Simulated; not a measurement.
**NbIn2Se3: further runs on a relaxed guess**

The task, for NbIn2Se3: see whether it has a gap, which orbitals make up the states near it and how charge is shared, tighten the relaxation and test it by its phonons.

Program: an electronic-structure code. Level of theory: DFT PBE, scalar-relativistic, plane waves, PAW. These are calculated values, not measurements.

1 further run of the same task is left out (set aside as unsound or not needed).

## Step 1: The system as given

Symmetry: P-3m1, No. 164, trigonal system. The conventional cell has a = 3.652 Å, b = 3.652 Å, c = 13.731 Å, α = 90.00°, β = 90.00°, γ = 120.00°. Nb (site symmetry -3m) has 6 Se at 2.65 Å as nearest neighbours. In (site symmetry 3m) has 3 Se at 2.89 Å as nearest neighbours. Around Se (site symmetry 3m) lie 3 Nb at 2.65 Å. Se (site symmetry -3m) is surrounded by 6 In at 2.89 Å.

As a file:

```
CELL_PARAMETERS angstrom
3.65192 0.00000 0.00000
-1.82596 3.16266 0.00000
0.00000 0.00000 13.73118
ATOMIC_POSITIONS crystal
Nb 0.00000 0.00000 0.50000
In 0.33333 0.66667 0.14360
In 0.66667 0.33333 0.85640
Se 0.33333 0.66667 0.61689
Se 0.66667 0.33333 0.38311
Se 0.00000 0.00000 0.00000
```

The cell was relaxed beforehand at this level, from a generated guess; it needn't be the stable form of this composition. At a tolerance of 0.05 Å it has space group P-3m1 (No. 164); it has 26.43 Å³/atom, an uncorrected energy of -0.48 eV/atom over the elements.

## Step 2: Electronic structure at the relaxed geometry

Input file input.yaml:

```yaml
crystal:
  lattice:
    - [3.6519214688, 0.0, 0.0]
    - [-1.8259607344, 3.1626567646, 0.0]
    - [0.0, 0.0, 13.7311838251]
  atoms:
    - { symbol: Nb, position: [0.0, 0.0, 0.5] }
    - { symbol: In, position: [0.3333333333, 0.6666666667, 0.1435984179] }
    - { symbol: In, position: [0.6666666667, 0.3333333333, 0.8564015821] }
    - { symbol: Se, position: [0.3333333333, 0.6666666667, 0.6168864942] }
    - { symbol: Se, position: [0.6666666667, 0.3333333333, 0.3831135058] }
    - { symbol: Se, position: [0.0, 0.0, 0.0] }
basis:
  ecutwfc: 420
kpoints:
  mp_grid: { grid: [12, 12, 4] }
  band_path:
    path:
      - [[0.0, 0.0, 0.0], [0.5, 0.0, 0.0], [0.33333333, 0.33333333, 0.0], [0.0, 0.0, 0.0], [0.0, 0.0, 0.5], [0.5, 0.0, 0.5], [0.33333333, 0.33333333, 0.5], [0.0, 0.0, 0.5]]
      - [[0.5, 0.0, 0.5], [0.5, 0.0, 0.0]]
      - [[0.33333333, 0.33333333, 0.5], [0.33333333, 0.33333333, 0.0]]
    npoints: 14
hamiltonian:
  xc: pbe
scf:
  occupations: { method: gaussian, width: 0.1 }
  n_extra_bands: 15
output:
  forces: true
  stress: true
  eigenvalues: true
  populations: true
  dos: { projected: true, de: 0.02, nscf_kmesh: { grid: [15, 15, 5] } }
  bader: true
  write_density: true
  write_potential: true
  elf: true
  volumetric_format: npy
```

Command:

```console
$ dft run input.yaml --threads 1 --pin off --max-ram 2560MiB --backend cpu --events-out ev --progress --plain --runs-dir out
```

Standard output:

```text
Warning: RAYON_NUM_THREADS=1 ignored (pool sized by the plan → 1); use --threads N
scf.n_extra_bands = 15 over 44 filled bands (N_el = 87.0): the run solves 59 bands
Engine: dft, x86_64-unknown-linux-gnu
Pseudopotentials: kind: paw
Pseudopotential: Nb, paw, valence charge 13, recommended cutoff 420 eV (normal), Nb.paw
Pseudopotential: In, paw, valence charge 13, recommended cutoff 420 eV (normal), In.paw
Pseudopotential: Se, paw, valence charge 16, recommended cutoff 420 eV (normal), Se.paw
Functional definition: PBE
  parameter kappa = 0.804
  parameter beta = 0.06672455060314922
  exchange = pbe_x(kappa = kappa, mu = beta*pi^2/3)
  correlation = pbe_c(beta = beta)
Crystal: 6 atoms, lattice volume = 158.592 Å³
Basis set: ecut = 420 eV, 3021 PW (Γ), exchange–correlation on 50×50×192 points (8 copies of the dense FFT grid, shifted against one another)
Bands: 59, of which v1, the nominal top of the filled ones, is band 44 counted from 1 (43 counted from 0)
Symmetry: 12 space group operations
Space group: P-3m1 (ITA 164), of the structure as read, at distance tolerance 5.4e-5 Å
k-points: 69 of 576
Non-local potential: Nb, projectors of the file, l = 0: 3, l = 1: 2, l = 2: 2, l = 3: 1
Non-local potential: In, projectors of the file, l = 0: 2, l = 1: 2, l = 2: 2, l = 3: 2
Non-local potential: Se, projectors of the file, l = 0: 2, l = 1: 2, l = 2: 3, l = 3: 1
PAW form: soft (Blöchl's): semilocal exchange-correlation on the pseudo side does not see the compensation charge
PAW one-centre angular grid: Nb, 590 points (default); XC on 64 Gauss nodes
PAW one-centre angular grid: In, 590 points (default); XC on 64 Gauss nodes
PAW one-centre angular grid: Se, 590 points (default); XC on 64 Gauss nodes
Initial density: superposition of atomic densities (neutral atoms: chi_scale 0, normalization atom), corrected by the library's trained network
Initial wavefunctions: pseudopotential atomic-orbital guess
Functional: x = pbe(κ = 0.804, μ = 0.2195149727645171), c = pbe(β = 0.06672455060314922)
SCF iter   1: F=—  HF=-32158.079625 eV  |F-HF|=—  |Δ(HF+E_count)|=         —  Δρ=2.33e-3  dr2=3.07e-2  ethr=1.77e-3  ⟨swp⟩=5.9  Hψ=15090  notcnv=0  defer=142
preconditioner: auto → LDOS  [metal: Δε(μ)=0.020 eV  Ē_g=13.344 eV  σ=0.100 eV  W_gap=0.11  n_scr=52 (ndim 8)  ℏωp=20.6 eV  f_vac=0.034  D(μ)=2.25/eV (n_scr^D=6)  β→1.0]
SCF iter   2: F=—  HF=-32158.081633 eV  |F-HF|=—  |Δ(HF+E_count)|=   2.01e-3  Δρ=1.13e-3  dr2=1.58e-2  ethr=3.53e-5  ⟨swp⟩=2.1  Hψ=5439  notcnv=0  defer=175
SCF iter   3: F=—  HF=-32158.080238 eV  |F-HF|=—  |Δ(HF+E_count)|=   1.39e-3  Δρ=2.74e-4  dr2=5.50e-4  ethr=1.82e-5  ⟨swp⟩=2.0  Hψ=4076  notcnv=0  defer=175
SCF iter   4: F=—  HF=-32158.080226 eV  |F-HF|=—  |Δ(HF+E_count)|=   1.29e-5  Δρ=6.80e-5  dr2=1.39e-5  ethr=6.33e-7  ⟨swp⟩=2.0  Hψ=4257  notcnv=0  defer=175
SCF iter   5: F=—  HF=-32158.080212 eV  |F-HF|=—  |Δ(HF+E_count)|=   1.33e-5  Δρ=1.89e-5  dr2=7.33e-7  ethr=1.60e-8  ⟨swp⟩=2.0  Hψ=6419  notcnv=0  defer=175
SCF iter   6: F=-32158.080212 eV  HF=-32158.080212 eV  |F-HF|=1.52e-9  |Δ(HF+E_count)|=   4.98e-8  Δρ=6.66e-6  dr2=6.04e-8  ethr=1.15e-10  ⟨swp⟩=14.2  Hψ=36573  notcnv=0
SCF 1 converged in 6 iterations: F = -32158.080212 eV  dr2 = 6.04e-8
NSCF: frozen V_eff on 129 k-points
NSCF: frozen V_eff on 119 k-points
SCF converged after 6 iterations
Free energy (F): -32158.080212 eV
Harris-Foulkes:  -32158.080212 eV  (|F-HF|=1.52e-9)
Internal energy: -32158.066996 eV  (E = F + TS)
E sigma→0 (E₀):  -32158.073604 eV
Entropy (-TS):   -0.013216 eV (-2.203 meV/atom)
Fermi energy:    8.812009 eV
--- Per-component energies (eV) ---
  E_band       = -1387.544163
  E_kinetic    = 1227.149540
  E_local      = -11783.205378  (includes V_loc(G=0)·N_el)
  E_nonlocal   = -935.388560
  E_hartree    = 5427.382842
  E_xc         = -919.072384
  E_vxc        = -705.694285  (∫ρ·V_xc dr)
  E_paw        = -17109.563704  (= ΣΔE_a)
  E_vpaw       = -45.171507  (= ΣTr[D̂ρ^β])
  E_aug_tail   = -0.001722  (compensation charges beyond the density's cutoff)
  E_ewald      = -8065.367630
  E_smearing   = -0.013216  (= −TS)
  E_closure    = -0.000000  (closes the sum)
  Σ components = -32158.080212   (vs F -32158.080212, Δ=0.00e0)
--- Forces (eV/Å), atoms counted from 1 ---
  atom   1  Nb    -0.00000000     0.00000000     0.00000000
  atom   2  In     0.00000000    -0.00000000     0.00017833
  atom   3  In     0.00000000     0.00000000    -0.00017833
  atom   4  Se     0.00000000     0.00000000    -0.00915027
  atom   5  Se     0.00000000    -0.00000000     0.00915027
  atom   6  Se    -0.00000000    -0.00000000     0.00000000
  max |Σ_I F_I| component: 3.16e-30 eV/Å
--- Stress (GPa, compression-positive) ---
       -0.010362      -0.000000       0.000000
       -0.000000      -0.010362       0.000000
        0.000000       0.000000      -0.030171
  P = ⅓ Tr σ = -0.0170 GPa (-0.170 kbar)
--- Band table (eV; the first three rows and the last of 69) ---
  k-point 0: bands = ["-47.0617", "-38.8808", "-38.8808", "-38.8805", "-38.8805", "-38.8718", "-38.8718", "-38.8715", "-38.8715", "-38.8657", "-38.8655", "-38.2700", "-38.2507", "-38.2507", "-38.1863", "-38.1863", "-23.0816", "-23.0816", "-23.0377", "-5.3208", "-5.3192", "-5.3192", "-5.3127", "-5.3127", "-5.2717", "-5.1953", "-5.1953", "-5.1929", "-5.1929", "-5.0650", "-4.6048", "-4.2096", "1.6805", "3.2428", "4.6719", "5.5917", "5.5917", "6.1229", "8.4164", "8.4164", "8.6503", "8.6503", "8.6954", "8.7892", "8.7892", "9.1269", "11.5902", "12.1694", "12.1694", "13.8811", "14.2018", "14.8864", "15.3061", "15.3061", "16.3824", "16.8434", "16.8434", "17.8187", "17.8187"]
  k-point 1: bands = ["-47.0617", "-38.8808", "-38.8808", "-38.8805", "-38.8805", "-38.8718", "-38.8718", "-38.8715", "-38.8715", "-38.8657", "-38.8655", "-38.2700", "-38.2507", "-38.2507", "-38.1863", "-38.1863", "-23.0816", "-23.0816", "-23.0377", "-5.3192", "-5.3192", "-5.3187", "-5.3127", "-5.3127", "-5.2738", "-5.1953", "-5.1953", "-5.1929", "-5.1929", "-5.0650", "-4.6054", "-4.2088", "1.6608", "3.3931", "4.3627", "5.5917", "5.5917", "6.5050", "8.1945", "8.4165", "8.4165", "8.6503", "8.6503", "8.7890", "8.7890", "9.3714", "11.7571", "12.1697", "12.1697", "13.8557", "13.9179", "15.2000", "15.2979", "15.2979", "16.1718", "16.8905", "16.8905", "17.7523", "17.7523"]
  k-point 2: bands = ["-47.0617", "-38.8808", "-38.8808", "-38.8805", "-38.8805", "-38.8718", "-38.8718", "-38.8715", "-38.8715", "-38.8657", "-38.8655", "-38.2700", "-38.2507", "-38.2507", "-38.1863", "-38.1863", "-23.0816", "-23.0816", "-23.0377", "-5.3192", "-5.3192", "-5.3165", "-5.3127", "-5.3127", "-5.2761", "-5.1953", "-5.1953", "-5.1929", "-5.1929", "-5.0649", "-4.6061", "-4.2079", "1.6423", "3.6792", "3.9644", "5.5917", "5.5917", "7.0263", "7.6393", "8.4166", "8.4166", "8.6503", "8.6503", "8.7889", "8.7889", "9.4848", "11.9493", "12.1701", "12.1701", "13.6263", "13.8863", "15.2898", "15.2898", "15.5966", "15.8141", "16.9438", "16.9438", "17.6819", "17.6819"]
  k-point 68: bands = ["-47.0507", "-38.8804", "-38.8800", "-38.8800", "-38.8793", "-38.8719", "-38.8719", "-38.8716", "-38.8715", "-38.8650", "-38.8650", "-38.2694", "-38.2509", "-38.2509", "-38.1856", "-38.1856", "-23.1831", "-23.1831", "-23.0003", "-5.5317", "-5.2928", "-5.2631", "-5.2631", "-5.2454", "-5.2454", "-5.2401", "-5.2327", "-5.1758", "-5.1758", "-3.8295", "-3.8295", "-2.9009", "4.1496", "4.1496", "4.4548", "4.4548", "4.4669", "5.6482", "5.6482", "5.6958", "5.8982", "7.5682", "7.5682", "9.5651", "9.6458", "9.6458", "10.3710", "10.6494", "10.6494", "11.8473", "11.8473", "12.4832", "14.4759", "14.4759", "15.8176", "16.2467", "16.2467", "16.7407", "18.1141"]
--- Löwdin populations: 6 sites ---
  site symbol       q [e]
     0     Nb     12.5750
     1     In     12.8779
     2     In     12.8779
     3     Se     16.1366
     4     Se     16.1366
     5     Se     16.1816
  spilling = 0.002465 (of n_electrons = 87.000000)
--- Bader charges: 6 sites ---
  site symbol  charge [e]  shift [e]
     0     Nb      1.4957     0.0011
     1     In      0.5080     0.0000
     2     In      0.5080     0.0000
     3     Se     -0.8148     0.0006
     4     Se     -0.8148     0.0006
     5     Se     -0.8822     0.0000
  estimated error of the sums over rays = 6.7e-4 e
```

Run time: 84 s. Hardware: 1 thread of Intel Xeon 6975P-C (Granite Rapids), shared host; peak memory 1 GiB.

Per atom:

```tsv
atom	Löwdin electrons	Bader charge (e)	Bader volume (Å³)
Nb1	12.57	+1.50	14.8
In2	12.88	+0.51	29.1
In3	12.88	+0.51	29.1
Se4	16.14	-0.81	29.8
Se5	16.14	-0.81	29.8
Se6	16.18	-0.88	26.2
```

The Löwdin counts miss 0.21 of the 87 electrons, which the atomic orbitals do not span, so they are no charges.

From bands.tsv, the levels nearest the Fermi level at the path's corners, in eV from the Fermi level:

```tsv
point	band 41	band 42	band 43	band 44	band 45	band 46	band 47	band 48
Γ	-0.16	-0.16	-0.12	-0.02	-0.02	0.32	2.78	3.36
M	-1.60	-1.23	-0.83	-0.22	-0.10	1.17	1.68	2.38
K	-2.84	-1.27	-1.27	0.75	1.10	1.10	1.42	1.42
Γ	-0.16	-0.16	-0.12	-0.02	-0.02	0.32	2.78	3.36
A	-0.40	-0.16	-0.16	-0.02	-0.02	0.67	3.14	3.36
L	-1.60	-1.24	-1.05	-0.23	-0.09	1.17	1.71	2.32
H	-2.91	-1.24	-1.24	0.75	0.83	0.83	1.56	1.84
A	-0.40	-0.16	-0.16	-0.02	-0.02	0.67	3.14	3.36
L	-1.60	-1.24	-1.05	-0.23	-0.09	1.17	1.71	2.32
M	-1.60	-1.23	-0.83	-0.22	-0.10	1.17	1.68	2.38
H	-2.91	-1.24	-1.24	0.75	0.83	0.83	1.56	1.84
K	-2.84	-1.27	-1.27	0.75	1.10	1.10	1.42	1.42
```

Counts of states by energy window (eV from the Fermi level), total and by projection:

```
from  to  total  Nb 4d  In 5s  In 5p  Se 4p
  -7  -6   0.51   0.00   0.25   0.08   0.17
  -6  -5   2.23   0.17   0.61   0.22   1.09
  -5  -4   4.55   0.64   0.66   0.35   2.53
  -4  -3   4.81   1.33   0.19   0.22   2.87
  -3  -2   3.60   0.42   0.32   0.26   2.47
  -2  -1   3.70   0.37   0.44   0.53   2.25
  -1   0   3.54   0.86   0.52   0.54   1.51
   0   1   2.95   1.48   0.14   0.54   0.69
   1   2   3.58   2.11   0.15   0.64   0.53
   2   3   3.09   0.80   0.15   1.15   0.71
   3   4   4.15   1.00   0.15   1.51   1.05
   4   5   2.50   0.24   0.08   1.37   0.40
   5   6   3.32   0.06   0.09   1.34   0.40
```

A further 64 or so states lie below the table's range.

Density in a lattice plane of the grid's cell (edges 3.65 and 13.73 Å, at 0.000 of the third edge), which holds Nb and Se.

Values in e/Å³, 12 rows by 6 columns:
```
 0.36  0.27  0.16  0.15  0.16  0.27
 0.05  0.08  0.19  0.32  0.19  0.08
 0.02  0.02  0.04  0.05  0.04  0.02
 0.04  0.06  0.14  0.21  0.14  0.06
 0.31  0.25  0.30  0.36  0.30  0.25
 4.39  3.27  0.25  0.15  0.25  3.27
 0.31  0.25  0.30  0.36  0.30  0.25
 0.04  0.06  0.14  0.21  0.14  0.06
 0.02  0.02  0.04  0.05  0.04  0.02
 0.05  0.08  0.19  0.32  0.19  0.08
 0.36  0.27  0.16  0.15  0.16  0.27
45.31  3.19  0.30  0.09  0.30  3.19
```
Columns run along the first of these edges and rows up along the second, over one cell in 6 and 12 even steps from the bottom left corner. Atoms in the plane (fractional): Nb at (0.00, 0.50), Se at (0.00, 0.00).

ELF in the same plane.

Ten even steps from ' ' (0.01) to '@' (0.77):
```
%%@@**..**@@
++==::::::==
..::------::
  ::======::
    ......  
    ::==::  
  ::%%@@%%::
..--%%@@%%--
@@++--##--++
..@@..--..@@
@@++--##--++
..--%%@@%%--
  ::%%@@%%::
    ::==::  
    ......  
  ::======::
..::------::
++==::::::==
%%@@**..**@@
..@@%%..%%@@
```
Columns run along the first of these edges and rows up along the second, over one cell in 6 and 20 even steps from the bottom left corner. Atoms in the plane (fractional): Nb at (0.00, 0.50), Se at (0.00, 0.00).

Both are smooth fields of the valence electrons: close to the nuclei they are not physical.

Outside the cores ELF peaks at 0.87 beside Se, off the lines to its neighbours, 0.9 Å from Se; 0.81 in the shell around Se, 0.9 Å from Se.

## Step 3: Variant: lower_state_search standard

Input file input.yaml:

```yaml
crystal:
  lattice:
    - [3.6519214688, 0.0, 0.0]
    - [-1.8259607344, 3.1626567646, 0.0]
    - [0.0, 0.0, 13.7311838251]
  atoms:
    - { symbol: Nb, position: [0.0, 0.0, 0.5] }
    - { symbol: In, position: [0.3333333333, 0.6666666667, 0.1435984179] }
    - { symbol: In, position: [0.6666666667, 0.3333333333, 0.8564015821] }
    - { symbol: Se, position: [0.3333333333, 0.6666666667, 0.6168864942] }
    - { symbol: Se, position: [0.6666666667, 0.3333333333, 0.3831135058] }
    - { symbol: Se, position: [0.0, 0.0, 0.0] }
basis:
  ecutwfc: 420
kpoints:
  mp_grid: { grid: [12, 12, 4] }
hamiltonian:
  xc: pbe
scf:
  occupations: { method: gaussian, width: 0.1 }
  lower_state_search: standard
output:
  forces: true
  eigenvalues: true
  stress: true
```

Command:

```console
$ dft run input.yaml --threads 1 --pin off --max-ram 2560MiB --backend cpu --events-out ev --progress --plain --runs-dir out
```

Standard output (excerpt; [...] marks lines left out):

```text
Warning: RAYON_NUM_THREADS=1 ignored (pool sized by the plan → 1); use --threads N
[...]
[... 5 set-up lines as earlier in the session ...]
[...]
Crystal: 6 atoms, lattice volume = 158.592 Å³
[...]
  atom   3  In    -0.00000000     0.00000000    -0.00020189
  atom   4  Se     0.00000000     0.00000000    -0.00914692
  atom   5  Se    -0.00000000    -0.00000000     0.00914692
  atom   6  Se     0.00000000     0.00000000     0.00000000
[...]
--- Stress (GPa, compression-positive) ---
       -0.010348      -0.000000       0.000000
       -0.000000      -0.010348       0.000000
        0.000000       0.000000      -0.030189
  P = ⅓ Tr σ = -0.0170 GPa (-0.170 kbar)
--- Band table (eV; the first three rows and the last of 69) ---
[...]
```

Run time: 14 s. Hardware: 1 thread of Intel Xeon 6975P-C (Granite Rapids), shared host; peak memory 0.74 GiB.

```tsv
run	ending	energy change	pressure (GPa)	gap (eV)	force (eV/Å)	cycles	time
step 2	converged	0	0.0	0.00	0.01	6	84 s
variant	converged	0.0 meV/atom	0.0	0.00	0.01	6	14 s
```

The changed input (search for lower states) leaves the energy the same to the digits printed.

(Continued in part 2 of 3.)
